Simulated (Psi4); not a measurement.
# AlF3 (SMILES F[Al](F)F): revPBE/6-311+G(d,p)

What is the vertical singlet–triplet gap of AlF3 at revPBE/6-311+G**? 

The calculation is run with Psi4 1.11.

### Step 1. The system as given

AlF3 has 4 atoms, charge 0, and is taken as a singlet. As SMILES, `F[Al](F)F`. Geometry: relaxed at PBE0-D4/def2-TZVP.

Bond lengths: F1–Al2 1.629 Å, Al2–F3 1.629 Å, Al2–F4 1.629 Å. Angles: F1–Al2–F3 120.0°, F1–Al2–F4 120.0°, F3–Al2–F4 120.0°.

### Step 2. The energy at revPBE/6-311+G(d,p)

calc.inp

```
memory 2200 MB

molecule molecule1 {
  0 1
  F
  Al 1 R2
  F 2 R3 1 A3
  F 2 R4 1 A4 3 D4

  R2 = 1.628959
  R3 = 1.62896
  A3 = 120.00107
  R4 = 1.628957
  A4 = 119.99909
  D4 = 179.99852
  symmetry c1
}

set globals {
  puream true
  e_convergence 1e-09
  d_convergence 1e-08
  scf_type pk
  dft_radial_points 99
  dft_spherical_points 590
}

E, wfn = energy('revpbe/6-311+G**', return_wfn=True)
oeprop(wfn, 'WIBERG_LOWDIN_INDICES', 'MAYER_INDICES', 'MULLIKEN_CHARGES')
```

Launch:

```console
$ psi4 calc.inp calc.out -n 1
```

calc.out:

```text
[...]
  Running in c1 symmetry.
[...]
  Nuclear repulsion =  159.600555430135813
[...]
  Multiplicity = 1
[...]
  Nalpha       = 20
  Nbeta        = 20
[...]
    Number of basis functions: 96
[...]
   @RKS iter   1:  -541.85706246688346   -4.58428e-01   9.69685e-03 DIIS/ADIIS
[...]
   @RKS iter  10:  -542.11259978701958   -3.97904e-12   2.14978e-09 DIIS
[...]
    Orbital Energies [Eh]
    ---------------------
    Doubly Occupied:
       1A    -55.457442     2A    -24.262226     3A    -24.262225
       4A    -24.262222     5A     -4.011765     6A     -2.613298
       7A     -2.607025     8A     -2.607025     9A     -1.092088
      10A     -1.080241    11A     -1.080240    12A     -0.456531
      13A     -0.415919    14A     -0.415918    15A     -0.395584
      16A     -0.382684    17A     -0.382684    18A     -0.376078
      19A     -0.376078    20A     -0.356790
[...]
  @RKS Final Energy:  -542.11259978701958
   => Energetics <=
    Nuclear Repulsion Energy =            159.6005554301358131
    One-Electron Energy =               -1073.7434605473531519
    Two-Electron Energy =                 422.1053043353170438
    DFT Exchange-Correlation Energy =     -50.0749990051193166
    Empirical Dispersion Energy =           0.0000000000000000
    VV10 Nonlocal Energy =                  0.0000000000000000
    Total Energy =                       -542.1125997870195761
[...]
 Multipole Moments:
 ------------------------------------------------------------------------------------
     Multipole            Electronic (a.u.)      Nuclear  (a.u.)        Total (a.u.)
 ------------------------------------------------------------------------------------
 L = 1.  Multiply by 2.5417464519 to convert [e a0] to [Debye]
 Dipole X            :         -0.0000333           -0.0000034           -0.0000367
 Dipole Y            :         -0.0000232           -0.0000024           -0.0000256
 Dipole Z            :         -0.0000027           -0.0000003           -0.0000031
 Magnitude           :                                                    0.0000448
[...]
  Mulliken Charges: (a.u.)
   Center  Symbol    Alpha    Beta     Spin     Total
       1     F     4.62260  4.62260  0.00000 -0.24520
       2    AL     6.13220  6.13220  0.00000  0.73561
       3     F     4.62260  4.62260  0.00000 -0.24520
       4     F     4.62260  4.62260  0.00000 -0.24520
   Total alpha = 20.00000, Total beta = 20.00000, Total charge =  0.00000
  Mayer Bond Indices:
[...]
```

Run time: 16 s. Hardware: 1 thread of Intel Xeon at 2.50GHz (Skylake/Cascade Lake), shared host; peak memory 0.82 GiB.

### Step 3. The triplet: energy and forces at U-revPBE/6-311+G(d,p)

job.dat

```
memory 2200 mb

molecule mol {
  0 3
  F
  Al 1 1.628959
  F 2 1.62896 1 120.00107
  F 2 1.628957 1 119.99909 3 179.99852
  symmetry c1
}

set reference uks
set puream true
set e_convergence 1e-09
set d_convergence 1e-08
set scf_type pk
set dft_radial_points 99
set dft_spherical_points 590
set maxiter 100

energy_value, wavefunction = gradient("revpbe/6-311+G**", return_wfn=True)
oeprop(wavefunction, "MULLIKEN_CHARGES", "LOWDIN_CHARGES", "MAYER_INDICES")
```

Launch:

```console
$ psi4 -n 1 job.dat job.out
```

job.out:

```text
[...]
  Running in c1 symmetry.
[...]
  Nuclear repulsion =  159.600555430135813
[...]
  Multiplicity = 3
[...]
  Nalpha       = 21
  Nbeta        = 19
[...]
    Number of basis functions: 96
[...]
   @UKS iter   1:  -541.72702061450673   -3.28386e-01   6.72197e-03 DIIS/ADIIS
[...]
   @UKS iter  15:  -541.84795344630129   -1.47793e-12   1.75382e-09 DIIS
[...]
   @S^2 Observed:                2.002887978E+00
[...]
  @UKS Final Energy:  -541.84795344630129
   => Energetics <=
    Nuclear Repulsion Energy =            159.6005554301358131
    One-Electron Energy =               -1072.0003765455403482
    Two-Electron Energy =                 420.4757048448851151
    DFT Exchange-Correlation Energy =     -49.9238371757818769
    Empirical Dispersion Energy =           0.0000000000000000
    VV10 Nonlocal Energy =                  0.0000000000000000
    Total Energy =                       -541.8479534463012897
[...]
 Multipole Moments:
 ------------------------------------------------------------------------------------
     Multipole            Electronic (a.u.)      Nuclear  (a.u.)        Total (a.u.)
 ------------------------------------------------------------------------------------
 L = 1.  Multiply by 2.5417464519 to convert [e a0] to [Debye]
 Dipole X            :          0.0000560           -0.0000034            0.0000526
 Dipole Y            :          0.0000041           -0.0000024            0.0000017
 Dipole Z            :         -0.0000004           -0.0000003           -0.0000007
 Magnitude           :                                                    0.0000526
[...]
  -Total Gradient:
     Atom            X                  Y                   Z
    ------   -----------------  -----------------  -----------------
       1       -0.000001153676    -0.000066669121     0.082054006300
       2        0.000005309106     0.000003109440     0.000000427548
       3       -0.000001162468     0.071108132691    -0.041024347354
       4       -0.000002979781    -0.071011163487    -0.041026850003
[...]
  Mulliken Charges: (a.u.)
   Center  Symbol    Alpha    Beta     Spin     Total
       1     F     4.51616  4.34379  0.17238  0.14005
       2    AL     7.45151  5.96864  1.48287 -0.42015
       3     F     4.51617  4.34379  0.17238  0.14005
       4     F     4.51616  4.34379  0.17237  0.14005
   Total alpha = 21.00000, Total beta = 19.00000, Total charge =  0.00000
  Lowdin Charges: (a.u.)
   Center  Symbol    Alpha    Beta     Spin     Total
       1     F     4.79755  4.35879  0.43876 -0.15635
       2    AL     6.60734  5.92362  0.68373  0.46904
[...]
```

It took 37 s on 1 thread of Intel Xeon at 2.50GHz (Skylake/Cascade Lake), shared host; peak memory 0.82 GiB.

### Step 4. Summary of results

At revPBE/6-311+G**:

```
                                        quantity          value
                           singlet: total energy  -542.11260 Eh
                          singlet: dipole moment         0.00 D
                            singlet: HOMO energy       -9.71 eV
                            singlet: LUMO energy       -2.54 eV
                          singlet: HOMO–LUMO gap        7.17 eV
                           triplet: total energy  -541.84795 Eh
                          triplet: dipole moment         0.00 D
     triplet: HOMO energy (highest over α and β)       -3.51 eV
                                   triplet: ⟨S²⟩          2.003
               triplet: largest force on an atom     4.221 eV/Å
vertical energy of the triplet above the singlet       7.201 eV
```

**Reading.** At this shape the triplet lies 7.20 eV (166 kcal/mol) above the singlet. Mulliken charges (singlet) run from -0.25 on F1 to +0.74 on Al2; in a basis this large or diffuse they mean little. Mulliken charges (triplet) run from -0.42 on Al2 to +0.14 on F1; in a basis this large or diffuse they mean little.
